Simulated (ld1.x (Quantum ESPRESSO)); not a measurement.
# W: generating and testing an RRKJ potential, part 2 of 2

Aim: build the potential from the settings below, then test how well it stands in for the atom: other configurations, scattering, ghost states and the plane-wave cutoff that it needs.

ld1.x (Quantum ESPRESSO) 7.5; LDA (PW92), scalar-relativistic. Earlier steps stand in the parts before.

**3. Transferability test**

File W.test.in:

```
 &input
   title='W', zed=74., rel=1, dft='PW', iswitch=2,
   config='[Xe] 4f14 5d4 6s1 6p0'
 /
 &test
   file_pseudo='W.UPF', nconf=10,
   configts(1)='5s2 5p6 5d4 6s1 6p0',
   configts(2)='5s2 5p6 5d4 6s2 6p0',
   configts(3)='5s2 5p6 5d4 6s0 6p0',
   configts(4)='5s2 5p6 5d3 6s0 6p0',
   configts(5)='5s2 5p6 5d4 6s0 6p1',
   configts(6)='5s2 5p6 5d4.5 6s1.5 6p0',
   configts(7)='5s2 5p6 5d4 6s1.5 6p0',
   configts(8)='5s2 5p6 5d2 6s0 6p0',
   configts(9)='5s2 5p6 5d4 6s1 6p0', lsdts(9)=1,
   configts(10)='5s2 5p6 5d4 6s2 6p0', lsdts(10)=1
 /
```

Command:

```console
$ ld1.x < W.test.in > W.test.out
```

W.test.out, the pseudopotential blocks:

```text
     ---------------------- Testing the pseudopotential ----------------------

     W
     scalar relativistic calculation

     atomic number is 74.00   valence charge is 14.00
     dft =PW   lsd =0 sic =0 latt =0  beta=0.20 tr2=1.0E-14
     mesh =1273 r(mesh) =  99.08072 xmin = -7.00 dx = 0.01250

     n l     nl             e AE (Ry)        e PS (Ry)    De AE-PS (Ry)
     1 0     5S   1( 2.00)       -6.38470       -6.38474        0.00003
     2 1     5P   1( 6.00)       -3.74601       -3.74601       -0.00000
     3 2     5D   1( 4.00)       -0.88164       -0.88164        0.00000
     2 0     6S   1( 1.00)       -0.91714       -0.94074        0.02360  !
     3 1     6P   1( 0.00)       -0.51389       -0.51921        0.00532  !

     eps = 5.1E-15  iter = 14

     Etot =  -32265.518907 Ry,  -16132.759454 Ha, -438994.748703 eV
     Etotps =  -141.470348 Ry,     -70.735174 Ha,   -1924.802143 eV

     Ekin =      40.182503 Ry,      20.091252 Ha,     546.710806 eV
     Encl =    -260.997620 Ry,    -130.498810 Ha,   -3551.053520 eV
     Ehrt =      99.671271 Ry,      49.835636 Ha,    1356.096729 eV
     Ecxc =     -22.352152 Ry,     -11.176076 Ha,    -304.116515 eV
     (Ecc =      -5.043878 Ry,      -2.521939 Ha,     -68.625452 eV)
     Epseu=       2.025649 Ry,       1.012824 Ha,      27.560357 eV

     ---------------------- End of pseudopotential test ----------------------

     ---------------------- Testing the pseudopotential ----------------------

     W
     [...]
     n l     nl             e AE (Ry)        e PS (Ry)    De AE-PS (Ry)
     1 0     5S   1( 2.00)       -5.82830       -5.80766       -0.02064  !
     2 1     5P   1( 6.00)       -3.18880       -3.17001       -0.01879  !
     3 2     5D   1( 4.00)       -0.34392       -0.32935       -0.01457  !
     2 0     6S   1( 2.00)       -0.43387       -0.43939        0.00552  !
     3 1     6P   1( 0.00)       -0.10752       -0.09823       -0.00930  !

     eps = 8.8E-16  iter = 26

     Etot =  -32266.189607 Ry,  -16133.094803 Ha, -439003.874037 eV
     Etotps =  -142.155175 Ry,     -71.077588 Ha,   -1934.119691 eV
     dEtot_ae =      -0.670700 Ry
     dEtot_ps =      -0.684827 Ry,   Delta E=       0.014127 Ry

     [...]
     ---------------------- End of pseudopotential test ----------------------

     ---------------------- Testing the pseudopotential ----------------------

     W
     [...]
     n l     nl             e AE (Ry)        e PS (Ry)    De AE-PS (Ry)
     1 0     5S   1( 2.00)       -7.01958       -7.04813        0.02855  !
     2 1     5P   1( 6.00)       -4.37973       -4.40548        0.02575  !
     3 2     5D   1( 4.00)       -1.48444       -1.50485        0.02041  !
     2 0     6S   1( 0.00)       -1.44326       -1.49583        0.05257  !
     3 1     6P   1( 0.00)       -0.96766       -1.00315        0.03549  !

     eps = 6.4E-15  iter = 11

     Etot =  -32264.341576 Ry,  -16132.170788 Ha, -438978.730305 eV
     Etotps =  -140.255889 Ry,     -70.127945 Ha,   -1908.278585 eV
     dEtot_ae =       1.177331 Ry
     dEtot_ps =       1.214459 Ry,   Delta E=      -0.037129 Ry

     [...]
     ---------------------- End of pseudopotential test ----------------------

     ---------------------- Testing the pseudopotential ----------------------

     W
     [...]
     n l     nl             e AE (Ry)        e PS (Ry)    De AE-PS (Ry)
     1 0     5S   1( 2.00)       -7.96058       -7.99218        0.03160  !
     2 1     5P   1( 6.00)       -5.30081       -5.33061        0.02980  !
     3 2     5D   1( 3.00)       -2.31060       -2.33360        0.02301  !
     2 0     6S   1( 0.00)       -2.10579       -2.18382        0.07803  !
     3 1     6P   1( 0.00)       -1.53860       -1.59960        0.06100  !

     eps = 9.7E-16  iter = 12

     Etot =  -32262.452289 Ry,  -16131.226144 Ha, -438953.025236 eV
     Etotps =  -138.343931 Ry,     -69.171965 Ha,   -1882.265065 eV
     dEtot_ae =       3.066618 Ry
     dEtot_ps =       3.126418 Ry,   Delta E=      -0.059799 Ry

     [...]
     ---------------------- End of pseudopotential test ----------------------

     ---------------------- Testing the pseudopotential ----------------------

     W
     [...]
     n l     nl             e AE (Ry)        e PS (Ry)    De AE-PS (Ry)
     1 0     5S   1( 2.00)       -6.49427       -6.50186        0.00758  !
     2 1     5P   1( 6.00)       -3.85454       -3.86086        0.00633  !
     3 2     5D   1( 4.00)       -0.97551       -0.97863        0.00312
     2 0     6S   1( 0.00)       -0.98565       -1.01201        0.02636  !
     3 1     6P   1( 1.00)       -0.57120       -0.57469        0.00349

     eps = 7.6E-15  iter = 18

     Etot =  -32265.110676 Ry,  -16132.555338 Ha, -438989.194441 eV
     Etotps =  -141.041259 Ry,     -70.520629 Ha,   -1918.964082 eV
     dEtot_ae =       0.408231 Ry
     dEtot_ps =       0.429090 Ry,   Delta E=      -0.020859 Ry

     [...]
     ---------------------- End of pseudopotential test ----------------------

     ---------------------- Testing the pseudopotential ----------------------

     W
     [...]
     n l     nl             e AE (Ry)        e PS (Ry)    De AE-PS (Ry)
     1 0     5S   1( 2.00)       -5.75424       -5.74130       -0.01294  !
     2 1     5P   1( 6.00)       -3.11961       -3.10726       -0.01235  !
     3 2     5D   1( 4.50)       -0.29868       -0.28818       -0.01051  !
     2 0     6S   1( 1.50)       -0.41289       -0.41956        0.00667  !
     3 1     6P   1( 0.00)       -0.09901       -0.09091       -0.00810  !

     eps = 2.7E-15  iter = 18

     Etot =  -32266.138586 Ry,  -16133.069293 Ha, -439003.179865 eV
     Etotps =  -142.094721 Ry,     -71.047361 Ha,   -1933.297172 eV
     dEtot_ae =      -0.619679 Ry
     dEtot_ps =      -0.624373 Ry,   Delta E=       0.004694 Ry

     [...]
     ---------------------- End of pseudopotential test ----------------------

     ---------------------- Testing the pseudopotential ----------------------

     W
     [...]
     n l     nl             e AE (Ry)        e PS (Ry)    De AE-PS (Ry)
     1 0     5S   1( 2.00)       -6.09537       -6.08411       -0.01126  !
     2 1     5P   1( 6.00)       -3.45649       -3.44624       -0.01025  !
     3 2     5D   1( 4.00)       -0.60333       -0.59539       -0.00794  !
     2 0     6S   1( 1.50)       -0.66864       -0.68222        0.01358  !
     3 1     6P   1( 0.00)       -0.30233       -0.29884       -0.00349

     eps = 7.6E-15  iter = 19

     Etot =  -32265.914717 Ry,  -16132.957358 Ha, -439000.133971 eV
     Etotps =  -141.875486 Ry,     -70.937743 Ha,   -1930.314328 eV
     dEtot_ae =      -0.395810 Ry
     dEtot_ps =      -0.405138 Ry,   Delta E=       0.009328 Ry

     [...]
     ---------------------- End of pseudopotential test ----------------------

     ---------------------- Testing the pseudopotential ----------------------

     W
     [...]
     n l     nl             e AE (Ry)        e PS (Ry)    De AE-PS (Ry)
     1 0     5S   1( 2.00)       -9.00211       -9.02842        0.02631  !
     2 1     5P   1( 6.00)       -6.31536       -6.34218        0.02682  !
     3 2     5D   1( 2.00)       -3.22229       -3.23929        0.01700  !
     2 0     6S   1( 0.00)       -2.82715       -2.93234        0.10519  !
     3 1     6P   1( 0.00)       -2.17186       -2.25974        0.08789  !

     eps = 1.2E-15  iter = 14

     Etot =  -32259.692865 Ry,  -16129.846432 Ha, -438915.481359 eV
     Etotps =  -135.563128 Ry,     -67.781564 Ha,   -1844.430320 eV
     dEtot_ae =       5.826042 Ry
     dEtot_ps =       5.907220 Ry,   Delta E=      -0.081178 Ry

     [...]
     ---------------------- End of pseudopotential test ----------------------

     ---------------------- Testing the pseudopotential ----------------------

     W
     [...]
     n l     nl             e AE (Ry)        e PS (Ry)    De AE-PS (Ry)
     1 0     5S   1( 1.00)       -6.41420       -6.41136       -0.00285
     2 1     5P   1( 3.00)       -3.79127       -3.78646       -0.00481
     3 2     5D   1( 4.00)       -0.94696       -0.94615       -0.00082
     2 0     6S   1( 1.00)       -0.97231       -0.99120        0.01889  !
     3 1     6P   1( 0.00)       -0.54838       -0.54972        0.00134
     1 0     5S   2( 1.00)       -6.30047       -6.29324       -0.00723  !
     2 1     5P   2( 3.00)       -3.64215       -3.63839       -0.00376
     3 2     5D   2( 0.00)       -0.74641       -0.75007        0.00365
     2 0     6S   2( 0.00)       -0.79176       -0.83891        0.04714  !
     3 1     6P   2( 0.00)       -0.42750       -0.45731        0.02981  !

     eps = 3.6E-15  iter = 19

     Etot =  -32265.754730 Ry,  -16132.877365 Ha, -438997.957235 eV
     Etotps =  -141.700991 Ry,     -70.850495 Ha,   -1927.940195 eV
     dEtot_ae =      -0.235823 Ry
     dEtot_ps =      -0.230643 Ry,   Delta E=      -0.005180 Ry

     [...]
     ---------------------- End of pseudopotential test ----------------------

     ---------------------- Testing the pseudopotential ----------------------

     W
     [...]
     n l     nl             e AE (Ry)        e PS (Ry)    De AE-PS (Ry)
     1 0     5S   1( 1.00)       -5.85530       -5.83142       -0.02388  !
     2 1     5P   1( 3.00)       -3.23040       -3.20653       -0.02386  !
     3 2     5D   1( 4.00)       -0.39817       -0.38261       -0.01556  !
     2 0     6S   1( 1.00)       -0.47044       -0.47286        0.00242
     3 1     6P   1( 0.00)       -0.12346       -0.11185       -0.01161  !
     1 0     5S   2( 1.00)       -5.75118       -5.72559       -0.02559  !
     2 1     5P   2( 3.00)       -3.09615       -3.07481       -0.02135  !
     3 2     5D   2( 0.00)       -0.24698       -0.22986       -0.01712  !
     2 0     6S   2( 1.00)       -0.37358       -0.38110        0.00752  !
     3 1     6P   2( 0.00)       -0.08414       -0.07661       -0.00752  !

     eps = 9.2E-15  iter = 23

     Etot =  -32266.339840 Ry,  -16133.169920 Ha, -439005.918070 eV
     Etotps =  -142.307635 Ry,     -71.153818 Ha,   -1936.194014 eV
     dEtot_ae =      -0.820933 Ry
     dEtot_ps =      -0.837287 Ry,   Delta E=       0.016354 Ry

     [...]
     ---------------------- End of pseudopotential test ----------------------
```

The tests as a table, with energies relative to 5s2 5p6 5d4 6s1 6p0. Spin-polarised rows fill open shells by Hund's rule and count from the unpolarised reference.

| valence configuration | charge | ΔE all-electron (eV) | error AE − PS (meV) |
| --- | --- | --- | --- |
| 5s2 5p6 5d4 6s2 6p0 | 0 | -9.125 | +192 |
| 5s2 5p6 5d4 6s0 6p0 | +2 | 16.018 | -505 |
| 5s2 5p6 5d3 6s0 6p0 | +3 | 41.723 | -814 |
| 5s2 5p6 5d4 6s0 6p1 | +1 | 5.554 | -284 |
| 5s2 5p6 5d4.5 6s1.5 6p0 | 0 | -8.431 | +64 |
| 5s2 5p6 5d4 6s1.5 6p0 | +0.5 | -5.385 | +127 |
| 5s2 5p6 5d2 6s0 6p0 | +4 | 79.267 | -1104 |
| 5s2 5p6 5d4 6s1 6p0 (spin-polarised) | +1 | -3.209 | -70 |
| 5s2 5p6 5d4 6s2 6p0 (spin-polarised) | 0 | -11.169 | +223 |

**4. Scattering by logarithmic derivatives**

Taken from the files of the generation run. The phase is arctan(r·u′/u) with u = r·R, unwrapped, with energies in Ry. A pole is an energy at which the radial function vanishes at the test radius. The pseudo phase is shifted by a multiple of π to meet the all-electron one at the reference energy. Levels narrower than the energy grid can be missing from the poles. The last column is the largest difference on the grid between −1 and +1 Ry.

| channel | radius (bohr) | reference (Ry) | poles AE | poles PS | window around the reference with phases within 0.05 rad (Ry) | largest difference near zero (rad) |
| --- | --- | --- | --- | --- | --- | --- |
| s | 2.94 | -6.38 | -6.38, 0.65 | -6.38, 0.50 | below -1.4 | 0.088 |
| p | 2.94 | -3.75 | -3.71, 2.02 | -3.71, 1.91 | below -0.4 | 0.066 |
| d | 2.94 | -0.88 | -0.52, 4.45 | -0.52 | below 1.0 | 0.038 |

Phases (rad) along the scan:

| E (Ry) | s AE | s PS | d AE | d PS |
| --- | --- | --- | --- | --- |
| -8.00 | 1.437 | 1.437 | 1.445 | 1.445 |
| -7.52 | 1.432 | 1.432 | 1.441 | 1.441 |
| -7.04 | 1.425 | 1.425 | 1.436 | 1.436 |
| -6.56 | 1.411 | 1.411 | 1.431 | 1.431 |
| -6.08 | -1.723 | -1.723 | 1.425 | 1.425 |
| -5.60 | -1.736 | -1.736 | 1.418 | 1.418 |
| -5.12 | -1.747 | -1.747 | 1.410 | 1.410 |
| -4.64 | -1.760 | -1.760 | 1.400 | 1.400 |
| -4.16 | -1.777 | -1.777 | 1.388 | 1.388 |
| -3.68 | -1.799 | -1.799 | 1.373 | 1.374 |
| -3.20 | -1.829 | -1.830 | 1.354 | 1.355 |
| -2.72 | -1.874 | -1.875 | 1.327 | 1.327 |
| -2.24 | -1.952 | -1.955 | 1.284 | 1.285 |
| -1.76 | -2.117 | -2.128 | 1.199 | 1.200 |
| -1.28 | -2.654 | -2.726 | 0.875 | 0.878 |
| -0.80 | -3.975 | -4.063 | -1.279 | -1.279 |
| -0.32 | -4.467 | -4.502 | -1.660 | -1.657 |
| 0.16 | -4.628 | -4.651 | -1.795 | -1.787 |
| 0.64 | -4.711 | -4.733 | -1.939 | -1.918 |
| 1.12 | -4.770 | -4.794 | -2.229 | -2.154 |
| 1.60 | -4.822 | -4.853 | -3.140 | -2.827 |
| 2.08 | -4.880 | -4.927 | -4.125 | -3.920 |
| 2.56 | -4.958 | -5.049 | -4.432 | -4.343 |
| 3.04 | -5.096 | -5.342 | -4.559 | -4.503 |
| 3.52 | -5.442 | -6.371 | -4.629 | -4.586 |
| 4.00 | -6.521 | -7.317 | -4.677 | -4.639 |
| 4.48 | -7.325 | -7.581 | -4.715 | -4.676 |
| 4.96 | -7.569 | -7.690 | -4.747 | -4.706 |

**5. Cutoff and ghost test in a Bessel basis**

A separate test, outside the generator: the pseudo-atom's Hamiltonian at the reference potential is diagonalised in spherical Bessel functions j_l(qr) that vanish at 20 bohr, with q² up to the cutoff.

All-electron valence levels (Ry): 5p -3.7460, 6p -0.5139, 5d -0.8816, 5s -6.3847, 6s -0.9171. The lowest levels of each channel (Ry) by cutoff; the last column sums, over occupied levels, occupation times the distance from the level at 400 Ry. A positive value at high cutoff is not a bound level.

| cutoff (Ry) | p #1 | p #2 | d #1 | s #1 | s #2 | f #1 | Σ f·Δε (mRy) |
| --- | --- | --- | --- | --- | --- | --- | --- |
| 8 | -3.1132 | -0.4383 | -0.6263 | -5.6559 | -0.8514 | -0.0595 | 6365.3 |
| 15 | -3.6996 | -0.5102 | -0.8497 | -5.7725 | -0.8608 | -0.0597 | 1710.6 |
| 30 | -3.7455 | -0.5176 | -0.8816 | -6.2814 | -0.9207 | -0.0598 | 230.2 |
| 45 | -3.7460 | -0.5188 | -0.8816 | -6.3467 | -0.9370 | -0.0598 | 80.2 |
| 60 | -3.7460 | -0.5191 | -0.8817 | -6.3568 | -0.9375 | -0.0598 | 59.3 |
| 90 | -3.7460 | -0.5192 | -0.8817 | -6.3822 | -0.9402 | -0.0598 | 5.6 |
| 140 | -3.7460 | -0.5192 | -0.8817 | -6.3841 | -0.9406 | -0.0598 | 1.4 |
| 160 | -3.7460 | -0.5192 | -0.8817 | -6.3846 | -0.9407 | -0.0598 | 0.4 |
| 200 | -3.7460 | -0.5192 | -0.8817 | -6.3847 | -0.9407 | -0.0598 | 0.2 |
| 400 | -3.7460 | -0.5192 | -0.8817 | -6.3847 | -0.9407 | -0.0598 | 0.0 |

The sum stays within 10 mRy from 90 Ry and within 1 mRy from 160 Ry. The sum leaves out empty levels, which can need more. Ghost test: no level below the all-electron spectrum of its channel (p, d, s, f tested).

**6. Outcome**

What follows sums up all 2 parts.

| quantity | value |
| --- | --- |
| cutoffs for 10 and 1 mRy, occupied levels | 90 Ry and 160 Ry |
| bound ghosts | none found |
| largest miss of a reference level | 321 meV (6s) |
| largest test error (AE − PS), unpolarised tests | -1104 meV, for 5s2 5p6 5d2 6s0 6p0 |
| largest phase difference near zero energy, channels read | 0.088 rad |

What this shows: Already in the reference configuration the 6s level is off by 321 meV; it has no partial wave or projector of its own. The worst unpolarised test, 5s2 5p6 5d2 6s0 6p0, is off by 1104 meV on 79.3 eV; by total energies transferability rates as poor. That test lies far up in energy; among those under 40 eV, nearer to bonding, the largest error is 505 meV. The potential is hard: the looser tolerance needs 90 Ry. The slowest occupied level is 5s: taken alone it needs 140 Ry to come within 1 mRy, against 90 Ry for 6s. No bound ghost shows below the valence levels. Of the channels read, s scatters worst near zero energy, by up to 0.09 rad. 

The run behind this took 1.9 s of wall time on one thread of Arm Neoverse V2. The machine was shared, so the time is rough.
